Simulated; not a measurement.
# TaAl2N3: one candidate of a structure search, part 2 of 3

Where does this trial cell of TaAl2N3 go when cell and atoms are let free?

DFT PBE, scalar-relativistic, plane waves, PAW. The steps go on from the part before.

## (4) Rough relaxation on the coarse mesh

Contents of input.yaml:

```yaml
crystal:
  lattice:
    - [-1.66867709, 1.66867709, 7.07959732]
    - [1.66867709, -1.66867709, 7.07959732]
    - [1.66867709, 1.66867709, -7.07959732]
  atoms:
    - { symbol: Ta, position: [0.0, 0.0, 0.0] }
    - { symbol: Al, position: [0.66666667, 0.66666667, 0.0] }
    - { symbol: Al, position: [0.33333333, 0.33333333, 0.0] }
    - { symbol: "N", position: [0.16666667, 0.16666667, 0.0] }
    - { symbol: "N", position: [0.83333333, 0.83333333, 0.0] }
    - { symbol: "N", position: [0.5, 0.5, 0.0] }
basis:
  ecutwfc: 420
kpoints:
  mp_grid: { grid: [8, 8, 8] }
hamiltonian:
  xc: pbe
scf:
  occupations: { method: gaussian, width: 0.1 }
  lower_state_search: "off"
output:
  forces: true
  stress: true
  eigenvalues: true
relax:
  adjacent_minimum: "off"
  f_tol: 0.04
  max_steps: 70
  cell: { stress_tol: 0.4 }
```

On the command line:

```
> dft run input.yaml --threads 1 --pin off --max-ram 2560MiB --backend cpu --events-out ev --progress --plain --runs-dir out
```

Output:

```text
Warning: RAYON_NUM_THREADS=1 ignored (pool sized by the plan → 1); use --threads N
basis.fft_grid_basis auto: the FFT boxes are laid along the combinations [[1, 0, 1], [0, 1, 1], [0, 0, 1]] of the cell's own vectors, 3.337, 3.337 and 7.463 Å long. The dense box has 24×24×50 points. Along the cell's own vectors, as sized, it would have 50×50×50, 4.34 times as many. Of the 16 symmetry operations that the crystal satisfies within crystal.symmetry.tolerance (time reversal apart; of a slab, those that keep its plane) the dense box along the cell's own vectors carries 16, and the one as laid loses 12 of those. basis.fft_grid_basis: typed keeps the cell's own vectors: state it where this run's energies or levels are differenced outside the engine with another run's, or held beside a run that keeps those vectors.
Engine: dft, aarch64-unknown-linux-gnu
Pseudopotentials: kind: paw
Pseudopotential: Ta, paw, valence charge 13, recommended cutoff 420 eV (normal), Ta.paw
Pseudopotential: Al, paw, valence charge 3, recommended cutoff 420 eV (normal), Al.paw
Pseudopotential: N, paw, valence charge 5, recommended cutoff 420 eV (normal), N.paw
Functional definition: PBE
  parameter kappa = 0.804
  parameter beta = 0.06672455060314922
  exchange = pbe_x(kappa = kappa, mu = beta*pi^2/3)
  correlation = pbe_c(beta = beta)
Crystal: 6 atoms, lattice volume = 78.852 Å³
Basis set: ecut = 420 eV, 1555 PW (Γ), FFT grids on a1+a3, a2+a3, a3, exchange–correlation on 48×48×100 points (8 copies of the dense FFT grid, shifted against one another)
Bands: 23, of which v1, the nominal top of the filled ones, is band 17 counted from 1 (16 counted from 0)
Symmetry: 16 space group operations
Space group: I4/mmm (ITA 139), of the structure as read, at distance tolerance 4.3e-5 Å
k-points: 59 of 512
Non-local potential: Ta, projectors of the file, l = 0: 3, l = 1: 2, l = 2: 2, l = 3: 1
Non-local potential: Al, projectors of the file, l = 0: 2, l = 1: 2, l = 2: 1
Non-local potential: N, projectors of the file, l = 0: 2, l = 1: 2, l = 2: 1
PAW form: soft (Blöchl's): semilocal exchange-correlation on the pseudo side does not see the compensation charge
PAW one-centre angular grid: Ta, 590 points (default); XC on 64 Gauss nodes
PAW one-centre angular grid: Al, 110 points (default); XC on 64 Gauss nodes
PAW one-centre angular grid: N, 110 points (default); XC on 64 Gauss nodes
Initial density: superposition of atomic densities (neutral atoms: chi_scale 0, normalization atom), corrected by the library's trained network
Initial wavefunctions: pseudopotential atomic-orbital guess
Functional: x = pbe(κ = 0.804, μ = 0.2195149727645171), c = pbe(β = 0.06672455060314922)
SCF iter   1: F=—  HF=-12160.680007 eV  |F-HF|=—  |Δ(HF+E_count)|=         —  Δρ=7.90e-3  dr2=9.55e-2  ethr=1.77e-3  ⟨swp⟩=6.2  Hψ=6725  notcnv=0
preconditioner: auto → Kerker (q_TF=auto, 2.371 Å⁻¹)  [metal: Δε(μ)=0.055 eV  Ē_g=8.778 eV  σ=0.100 eV  W_gap=0.30  n_scr=20 (ndim 8)  ℏωp=21.3 eV  f_vac=0.000  D(μ)=1.57/eV (n_scr^D=4)]
SCF iter   2: F=—  HF=-12160.668032 eV  |F-HF|=—  |Δ(HF+E_count)|=   1.20e-2  Δρ=3.31e-3  dr2=1.22e-2  ethr=2.81e-4  ⟨swp⟩=1.1  Hψ=1835  notcnv=0
SCF iter   3: F=—  HF=-12160.666736 eV  |F-HF|=—  |Δ(HF+E_count)|=   1.30e-3  Δρ=1.46e-3  dr2=3.77e-3  ethr=3.60e-5  ⟨swp⟩=1.4  Hψ=1532  notcnv=0
SCF iter   4: F=—  HF=-12160.666311 eV  |F-HF|=—  |Δ(HF+E_count)|=   4.25e-4  Δρ=4.35e-4  dr2=4.67e-4  ethr=1.11e-5  ⟨swp⟩=1.5  Hψ=1346  notcnv=0
SCF iter   5: F=—  HF=-12160.666220 eV  |F-HF|=—  |Δ(HF+E_count)|=   9.09e-5  Δρ=3.59e-4  dr2=1.28e-4  ethr=1.37e-6  ⟨swp⟩=2.1  Hψ=1806  notcnv=0
SCF iter   6: F=—  HF=-12160.666193 eV  |F-HF|=—  |Δ(HF+E_count)|=   2.70e-5  Δρ=1.19e-4  dr2=1.98e-5  ethr=3.77e-7  ⟨swp⟩=2.0  Hψ=1964  notcnv=0
SCF iter   7: F=—  HF=-12160.666158 eV  |F-HF|=—  |Δ(HF+E_count)|=   3.50e-5  Δρ=3.20e-5  dr2=8.47e-7  ethr=5.83e-8  ⟨swp⟩=2.1  Hψ=1681  notcnv=0
SCF iter   8: F=-12160.666158 eV  HF=-12160.666158 eV  |F-HF|=3.65e-8  |Δ(HF+E_count)|=   4.56e-8  Δρ=6.43e-6  dr2=5.22e-8  ethr=2.94e-10  ⟨swp⟩=6.5  Hψ=6175  notcnv=0
SCF 1 converged in 8 iterations: F = -12160.666158 eV  dr2 = 5.22e-8
relax step   1: F+E_penalty+E_count = -12160.66615820 eV  Δ(F+E_penalty+E_count) = +0.000e0 eV  max|allowed force component| = 4.771e-1 eV/Å  Δτ_max = 0.0000 Å  P = -40.009 GPa  Ω = 78.852 Å³  (8 SCF iters, dr2 threshold 1.00e-7 eV, accepted)
Crystal: 6 atoms, lattice volume = 68.502 Å³
Basis set: ecut = 420 eV, 1347 PW (Γ), FFT grids on a1+a3, a2+a3, a3, exchange–correlation on 48×48×100 points (8 copies of the dense FFT grid, shifted against one another)
Initial density: handed on by an earlier stage of this run
Initial wavefunctions: those handed on with the density
iter 1 solved again at ethr=1.55e-3 eV; its pass at ethr=3.10e-3 eV (dr2=5.28e-1 eV) is discarded
SCF iter   1: F=—  HF=-12163.167172 eV  |F-HF|=—  |Δ(HF+E_count)|=         —  Δρ=1.83e-2  dr2=5.28e-1  ethr=1.55e-3  ⟨swp⟩=1.0  Hψ=7789  notcnv=0
preconditioner: auto → Kerker (q_TF=auto, 2.428 Å⁻¹)  [metal: Δε(μ)=0.030 eV  Ē_g=10.079 eV  σ=0.100 eV  W_gap=0.16  n_scr=20 (ndim 8)  ℏωp=22.9 eV  f_vac=0.000  D(μ)=1.60/eV (n_scr^D=12)]
SCF iter   2: F=—  HF=-12163.074156 eV  |F-HF|=—  |Δ(HF+E_count)|=   9.30e-2  Δρ=7.46e-3  dr2=1.80e-1  ethr=1.55e-3  ⟨swp⟩=3.0  Hψ=2292  notcnv=0  defer=1
SCF iter   3: F=—  HF=-12163.043206 eV  |F-HF|=—  |Δ(HF+E_count)|=   3.09e-2  Δρ=3.30e-3  dr2=2.66e-2  ethr=5.31e-4  ⟨swp⟩=1.9  Hψ=1657  notcnv=0  defer=2
SCF iter   4: F=—  HF=-12163.037515 eV  |F-HF|=—  |Δ(HF+E_count)|=   5.69e-3  Δρ=1.66e-3  dr2=4.57e-3  ethr=7.82e-5  ⟨swp⟩=1.2  Hψ=1832  notcnv=0  defer=4
SCF iter   5: F=—  HF=-12163.036395 eV  |F-HF|=—  |Δ(HF+E_count)|=   1.12e-3  Δρ=6.11e-4  dr2=6.34e-4  ethr=1.34e-5  ⟨swp⟩=2.3  Hψ=1959  notcnv=0  defer=4
SCF iter   6: F=—  HF=-12163.036274 eV  |F-HF|=—  |Δ(HF+E_count)|=   1.21e-4  Δρ=3.47e-4  dr2=8.39e-5  ethr=1.86e-6  ⟨swp⟩=2.1  Hψ=1835  notcnv=0  defer=4
SCF iter   7: F=—  HF=-12163.036222 eV  |F-HF|=—  |Δ(HF+E_count)|=   5.13e-5  Δρ=6.34e-5  dr2=3.75e-6  ethr=2.47e-7  ⟨swp⟩=2.0  Hψ=1949  notcnv=0  defer=4
SCF iter   8: F=-12163.036221 eV  HF=-12163.036221 eV  |F-HF|=1.25e-7  |Δ(HF+E_count)|=   8.86e-7  Δρ=1.27e-5  dr2=1.86e-7  ethr=1.76e-9  ⟨swp⟩=9.4  Hψ=6370  notcnv=0
SCF 2 converged in 8 iterations: F = -12163.036221 eV  dr2 = 1.86e-7
relax step   2: F+E_penalty+E_count = -12163.03622119 eV  Δ(F+E_penalty+E_count) = -2.370e0 eV  max|allowed force component| = 8.783e-1 eV/Å  Δτ_max = 0.0197 Å  P = -29.519 GPa  Ω = 68.502 Å³  energy of the carried Pulay correction = +2.439e-2 eV  (8 SCF iters, dr2 threshold 6.00e-7 eV, accepted)
Crystal: 6 atoms, lattice volume = 59.481 Å³
Basis set: ecut = 420 eV, 1153 PW (Γ), FFT grids on a1+a3, a2+a3, a3, exchange–correlation on 48×48×100 points (8 copies of the dense FFT grid, shifted against one another)
iter 1 solved again at ethr=1.32e-3 eV; its pass at ethr=3.10e-3 eV (dr2=4.48e-1 eV) is discarded
SCF iter   1: F=—  HF=-12164.548033 eV  |F-HF|=—  |Δ(HF+E_count)|=         —  Δρ=2.26e-2  dr2=4.50e-1  ethr=1.32e-3  ⟨swp⟩=1.0  Hψ=8217  notcnv=0
preconditioner: auto → none  [insulator: Δε(μ)=0.120 eV  Ē_g=11.417 eV  σ=0.100 eV  W_gap=0.52  n_scr=12 (ndim 8)  ℏωp=24.6 eV  f_vac=0.000  D(μ)=0.95/eV (n_scr^D=2)  ε∞_Penn≈5.6]
SCF iter   2: F=—  HF=-12164.408684 eV  |F-HF|=—  |Δ(HF+E_count)|=   1.39e-1  Δρ=5.88e-3  dr2=2.54e-2  ethr=1.32e-3  ⟨swp⟩=2.2  Hψ=2467  notcnv=0  defer=5
SCF iter   3: F=—  HF=-12164.400714 eV  |F-HF|=—  |Δ(HF+E_count)|=   7.97e-3  Δρ=1.98e-3  dr2=1.43e-3  ethr=7.47e-5  ⟨swp⟩=2.1  Hψ=2368  notcnv=0  defer=16
SCF iter   4: F=—  HF=-12164.400433 eV  |F-HF|=—  |Δ(HF+E_count)|=   2.81e-4  Δρ=4.11e-4  dr2=7.55e-5  ethr=4.20e-6  ⟨swp⟩=2.6  Hψ=2124  notcnv=0  defer=17
SCF iter   5: F=—  HF=-12164.400446 eV  |F-HF|=—  |Δ(HF+E_count)|=   1.35e-5  Δρ=9.13e-5  dr2=5.22e-6  ethr=2.22e-7  ⟨swp⟩=2.0  Hψ=1859  notcnv=0  defer=17
SCF iter   6: F=-12164.400446 eV  HF=-12164.400446 eV  |F-HF|=6.38e-8  |Δ(HF+E_count)|=   6.41e-7  Δρ=1.83e-5  dr2=1.89e-7  ethr=1.76e-9  ⟨swp⟩=10.0  Hψ=6775  notcnv=0
SCF 3 converged in 6 iterations: F = -12164.400446 eV  dr2 = 1.89e-7
relax step   3: F+E_penalty+E_count = -12164.40044571 eV  Δ(F+E_penalty+E_count) = -1.364e0 eV  max|allowed force component| = 5.962e-1 eV/Å  Δτ_max = 0.0752 Å  P = -8.649 GPa  Ω = 59.481 Å³  energy of the carried Pulay correction = +4.864e-2 eV  (6 SCF iters, dr2 threshold 6.00e-7 eV, accepted)
[... 11 lines left out ...]
relax step   4: F+E_penalty+E_count = -12164.42782378 eV  Δ(F+E_penalty+E_count) = -2.738e-2 eV  max|allowed force component| = 9.636e-1 eV/Å  Δτ_max = 0.0742 Å  P = +7.129 GPa  Ω = 55.976 Å³  energy of the carried Pulay correction = +5.894e-2 eV  (6 SCF iters, dr2 threshold 6.00e-7 eV, accepted)
[... 12 lines left out ...]
relax step   5: F+E_penalty+E_count = -12164.49182727 eV  Δ(F+E_penalty+E_count) = -6.400e-2 eV  max|allowed force component| = 5.484e-2 eV/Å  Δτ_max = 0.0365 Å  P = -0.009 GPa  Ω = 57.317 Å³  energy of the carried Pulay correction = +5.494e-2 eV  (6 SCF iters, dr2 threshold 6.00e-7 eV, accepted)
[... 12 lines left out ...]
relax step   6: F+E_penalty+E_count = -12164.49198423 eV  Δ(F+E_penalty+E_count) = -1.570e-4 eV  max|allowed force component| = 1.459e-2 eV/Å  Δτ_max = 0.0027 Å  P = -0.049 GPa  Ω = 57.329 Å³  energy of the carried Pulay correction = +5.490e-2 eV  (6 SCF iters, dr2 threshold 1.88e-7 eV, accepted)
[... 12 lines left out ...]
relax step   7: F+E_penalty+E_count = -12164.47755147 eV  Δ(F+E_penalty+E_count) = +1.443e-2 eV  max|allowed force component| = 1.506e-2 eV/Å  Δτ_max = 0.0000 Å  P = -0.529 GPa  Ω = 57.329 Å³  stress off target by 5.33e-1 GPa  SCF on the basis re-selected at this cell (its energy is not comparable with the rows above)  (6 SCF iters)
[... 14 lines left out ...]
relax step   8: F+E_penalty+E_count = -12164.47816481 eV  Δ(F+E_penalty+E_count) = -6.133e-4 eV  max|allowed force component| = 2.638e-3 eV/Å  Δτ_max = 0.0015 Å  P = +0.037 GPa  Ω = 57.203 Å³  energy of the carried Pulay correction = +3.981e-4 eV  (6 SCF iters, dr2 threshold 6.00e-7 eV, accepted)
iter 1 solved again at ethr=1.50e-8 eV; its pass at ethr=3.10e-3 eV (dr2=5.11e-6 eV) is discarded
SCF iter   1: F=—  HF=-12164.477892 eV  |F-HF|=—  |Δ(HF+E_count)|=         —  Δρ=1.49e-5  dr2=3.47e-8  ethr=1.50e-8  ⟨swp⟩=3.4  Hψ=10959  notcnv=0
preconditioner: auto → none  [insulator: Δε(μ)=0.150 eV  Ē_g=11.746 eV  σ=0.100 eV  W_gap=0.61  n_scr=12 (ndim 8)  ℏωp=25.0 eV  f_vac=0.000  D(μ)=0.82/eV (n_scr^D=2)  ε∞_Penn≈5.5]
SCF iter   2: F=—  HF=-12164.477740 eV  |F-HF|=—  |Δ(HF+E_count)|=   1.51e-4  Δρ=8.05e-6  dr2=1.83e-8  ethr=1.02e-10  ⟨swp⟩=3.0  Hψ=2730  notcnv=0
iter 3 did not close the SCF: its close was put off for the readings that it lacked (scf_convergence_deferred on its scf_iter line)
SCF iter   3: F=-12164.477740 eV  HF=-12164.477740 eV  |F-HF|=5.18e-9  |Δ(HF+E_count)|=   3.19e-9  Δρ=4.96e-6  dr2=2.87e-9  ethr=5.39e-11  ⟨swp⟩=2.0  Hψ=1819  notcnv=0
iter 4 did not close the SCF: its close was put off for the readings that it lacked (scf_convergence_deferred on its scf_iter line)
SCF iter   4: F=-12164.477740 eV  HF=-12164.477740 eV  |F-HF|=9.46e-11  |Δ(HF+E_count)|=   5.65e-9  Δρ=6.67e-7  dr2=4.55e-11  ethr=8.44e-12  ⟨swp⟩=2.0  Hψ=2060  notcnv=0
iter 5 did not close the SCF: its close was put off for the readings that it lacked (scf_convergence_deferred on its scf_iter line)
SCF iter   5: F=-12164.477740 eV  HF=-12164.477740 eV  |F-HF|=9.09e-12  |Δ(HF+E_count)|=  1.09e-10  Δρ=1.77e-7  dr2=1.67e-11  ethr=1.00e-12  ⟨swp⟩=1.0  Hψ=1358  notcnv=0
SCF iter   6: F=-12164.477740 eV  HF=-12164.477740 eV  |F-HF|=1.82e-12  |Δ(HF+E_count)|=  1.82e-12  Δρ=8.05e-8  dr2=2.55e-12  ethr=1.00e-12  ⟨swp⟩=1.5  Hψ=3084  notcnv=0
SCF 9 converged in 6 iterations: F = -12164.477740 eV  dr2 = 2.55e-12
relax step   9: F+E_penalty+E_count = -12164.47774021 eV  Δ(F+E_penalty+E_count) = +4.246e-4 eV  max|allowed force component| = 2.627e-3 eV/Å  Δτ_max = 0.0000 Å  P = +0.027 GPa  Ω = 57.203 Å³  stress off target by 4.08e-2 GPa  SCF on the basis re-selected at this cell (its energy is not comparable with the rows above)  (6 SCF iters)
basis re-selected at this cell: Δ(F+E_penalty+E_count) = +4.246e-4 eV, ΔP = -0.009 GPa vs the last step (what re-selecting the basis moved, of the pressure what is left beyond the Pulay correction that the steps carried, after the strain that the cell walked since its last selection, with what the two solves' SCF thresholds leave and, on support functions, any second-order correction that the steps lacked; it is no measure of the basis error at this ecutwfc). This SCF's stress stands 4.08e-2 GPa from its target on what of the cell is left free (relax.cell.stress_tol is 4.00e-1 GPa) and its largest allowed force component is 2.63e-3 eV/Å (relax.f_tol is 4.00e-2 eV/Å): within both
SCF converged after 6 iterations
Free energy (F): -12164.477740 eV
Harris-Foulkes:  -12164.477740 eV  (|F-HF|=1.82e-12)
Internal energy: -12164.473620 eV  (E = F + TS)
E sigma→0 (E₀):  -12164.475680 eV
Entropy (-TS):   -0.004120 eV (-0.687 meV/atom)
Fermi energy:    16.567624 eV
--- Per-component energies (eV) ---
  E_band       = -23.155293
  E_kinetic    = 821.978995
  E_local      = -1480.160889  (includes V_loc(G=0)·N_el)
  E_nonlocal   = 167.948475
  E_hartree    = 572.665837
  E_xc         = -484.729828
  E_vxc        = -500.174087  (∫ρ·V_xc dr)
  E_paw        = -9713.345331  (= ΣΔE_a)
  E_vpaw       = -178.079907  (= ΣTr[D̂ρ^β])
  E_aug_tail   = 0.000468  (compensation charges beyond the density's cutoff)
  E_ewald      = -2048.831346
  E_smearing   = -0.004120  (= −TS)
  E_closure    = 0.000000  (closes the sum)
  Σ components = -12164.477740   (vs F -12164.477740, Δ=0.00e0)
--- Forces (eV/Å), atoms counted from 1 ---
  atom   1  Ta     0.00000000     0.00000000    -0.00000000
  atom   2  Al     0.00000000    -0.00000000     0.00005564
  atom   3  Al     0.00000000     0.00000000    -0.00005564
  atom   4  N      0.00000000    -0.00000000     0.00262656
  atom   5  N      0.00000000    -0.00000000    -0.00262656
  atom   6  N     -0.00000000     0.00000000     0.00000000
  max |Σ_I F_I| component: 1.75e-17 eV/Å
--- Stress (GPa, compression-positive) ---
        0.040843       0.000000      -0.000000
        0.000000       0.040843      -0.000000
        0.000000      -0.000000       0.000678
  P = ⅓ Tr σ = 0.0275 GPa (0.275 kbar)
--- Band table (eV; the first three rows and the last of 59) ---
  k-point 0: bands = ["-52.7047", "-19.4666", "-19.1039", "-19.1039", "-3.2412", "-1.6455", "-0.5535", "7.4367", "8.3478", "10.7565", "10.7565", "11.9451", "11.9451", "12.0656", "12.7841", "12.9885", "12.9885", "16.6965", "17.3027", "17.3027", "18.0526", "18.9744", "19.2432"]
  k-point 1: bands = ["-52.6947", "-19.4443", "-19.2133", "-19.1889", "-2.8262", "-1.1975", "-0.3655", "7.5797", "7.5938", "9.8570", "10.1277", "10.5633", "11.0923", "11.4435", "12.2934", "12.4874", "14.5536", "16.5941", "17.9506", "18.0783", "19.2839", "19.8675", "20.7341"]
  k-point 2: bands = ["-52.6706", "-19.4365", "-19.3922", "-19.3902", "-1.7988", "-0.5374", "0.0483", "6.8637", "7.7026", "8.3346", "8.3959", "9.7434", "10.1368", "10.8534", "11.6079", "12.3804", "15.2436", "17.5213", "17.8708", "18.6569", "20.1085", "21.4300", "21.5877"]
  k-point 58: bands = ["-52.7047", "-19.4669", "-19.1039", "-19.1039", "-2.7215", "-2.4165", "-0.4110", "7.3888", "10.1017", "10.5939", "10.8739", "10.8739", "12.0544", "12.0801", "12.0801", "12.5178", "12.5178", "17.3400", "17.7632", "17.7632", "18.0535", "18.9297", "19.7483"]
--- Relaxed structure (7 steps of the walk, 7 accepted, 2 SCFs on fresh bases) ---
  F+E_penalty+E_count = -12164.47774021 eV   max|allowed force component| = 2.627e-3 eV/Å   (the final SCF, on the basis selected at the relaxed cell)
  cell:  # Å, volume = 57.2033 Å³
    - [-1.489694387444791, 1.489694387444791, 6.4441615842955775]
    - [1.489694387444791, -1.489694387444791, 6.4441615842955775]
    - [1.489694387444791, 1.489694387444791, -6.4441615842955775]
  atoms:
    - { symbol: Ta, position: [-3.05491592374351e-20, -3.0549159237435116e-20, -7.664381930806328e-36] }
    - { symbol: Al, position: [0.6711241075751601, 0.6711241075751601, -8.568684531801259e-35] }
    - { symbol: Al, position: [0.3288758924248402, 0.3288758924248402, -7.211025499891957e-35] }
    - { symbol: N, position: [0.17403349503639934, 0.17403349503639934, 4.4071852956090374e-35] }
    - { symbol: N, position: [0.8259665049636006, 0.8259665049636006, -8.757949330482225e-35] }
    - { symbol: N, position: [0.5, 0.5, -5.815963434569599e-35] }
```

Run time: 57 s. Hardware: 1 thread of Arm Neoverse V1, shared host; peak memory 0.4 GiB.

The steps of the relaxation:

```
step  energy from step 1 (eV/cell)  largest force component (eV/Å)  pressure (GPa)  volume (Å³)
   1                        0.0000                          0.4771          -40.01        78.85
   2                       -2.3701                          0.8783          -29.52        68.50
   3                       -3.7343                          0.5962           -8.65        59.48
   4                       -3.7617                          0.9636            7.13        55.98
   5                       -3.8257                          0.0548           -0.01        57.32
   6                       -3.8258                          0.0146           -0.05        57.33
   7                       -3.8114                          0.0151           -0.53        57.33
   8                       -3.8120                          0.0026            0.04        57.20
   9                       -3.8116                          0.0026            0.03        57.20
```

Step 1 is the start. Steps 7, 9 each repeat the geometry before them on a plane-wave basis chosen anew, so the energy can jump there without any move.

Lengths and angles in the start's conventional setting:

|  | before | after | change |
| --- | --- | --- | --- |
| a (Å) | 3.337 | 2.979 | -10.7 % |
| b (Å) | 3.337 | 2.979 | -10.7 % |
| c (Å) | 14.159 | 12.888 | -9.0 % |
| volume (Å³/atom) | 13.14 | 9.53 | -27.5 % |
| shortest distance (Å) | 2.360 | 1.996 | -15.4 % |
| space group (0.01 Å) | I4/mmm | I4/mmm | same |

Forces and stress were held to the start's 16 operations: a distortion of lower symmetry was not tested.

## (5) Spin check on a coarse mesh

Contents of input.yaml:

```yaml
crystal:
  lattice:
    - [-1.4896943874, 1.4896943874, 6.4441615843]
    - [1.4896943874, -1.4896943874, 6.4441615843]
    - [1.4896943874, 1.4896943874, -6.4441615843]
  atoms:
    - { symbol: Ta, position: [0.0, 0.0, 0.0], spin: 1.0 }
    - { symbol: Al, position: [0.6711241076, 0.6711241076, 0.0] }
    - { symbol: Al, position: [0.3288758924, 0.3288758924, 0.0] }
    - { symbol: "N", position: [0.174033495, 0.174033495, 0.0] }
    - { symbol: "N", position: [0.825966505, 0.825966505, 0.0] }
    - { symbol: "N", position: [0.5, 0.5, 0.0] }
basis:
  ecutwfc: 420
kpoints:
  mp_grid: { grid: [8, 8, 8] }
hamiltonian:
  xc: pbe
scf:
  occupations: { method: gaussian, width: 0.1 }
  lower_state_search: "off"
output:
  forces: true
  stress: true
  eigenvalues: true
  populations: true
magnetization:
  spin_polarized: true
```

On the command line:

```
> dft run input.yaml --threads 1 --pin off --max-ram 2560MiB --backend cpu --events-out ev --progress --plain --runs-dir out
```

Output, shortened:

```text
[...]
SCF converged after 16 iterations
Magnetization: 0.0000 μB (17.0000 up, 17.0000 down)
Absolute magnetization: 0.0000 μB (∫|ρ↑−ρ↓|, with the PAW one-centre terms)
Spin contamination: 0.0000 ħ² per cell (⟨S²⟩ above its minimum at these occupations)
[...]
        0.000000      -0.000000       0.000688
  P = ⅓ Tr σ = 0.0275 GPa (0.275 kbar)
--- Band table (eV; the first three rows and the last of 118) ---
[... band rows left out ...]
[...]
--- Löwdin populations: 6 sites ---
  site symbol       q [e]    m [muB]
     0     Ta     12.1925     0.0000
     1     Al      1.9750    -0.0000
     2     Al      1.9750    -0.0000
     3      N      5.9314    -0.0000
     4      N      5.9314    -0.0000
     5      N      5.7188     0.0000
  spilling = 0.008115 (of n_electrons = 34.000000)
```

Wall time 18 s (1 thread of Arm Neoverse V1, shared host); peak memory 0.4 GiB.

Per atom:

```csv
atom,Löwdin electrons
Ta1,12.19
Al2,1.98
Al3,1.98
N4,5.93
N5,5.93
N6,5.72
```

The Löwdin counts miss 0.28 of the 34 electrons, which the atomic orbitals do not span, so they are no charges.

The same cell is solved with trial moments on Ta. The largest site moment that stays is 0.00 μB and the cell's total 0.00 μB. The workflow keeps spin only above 0.25 μB on a site, so the next run goes without spin.

[end of part 2 of 3]
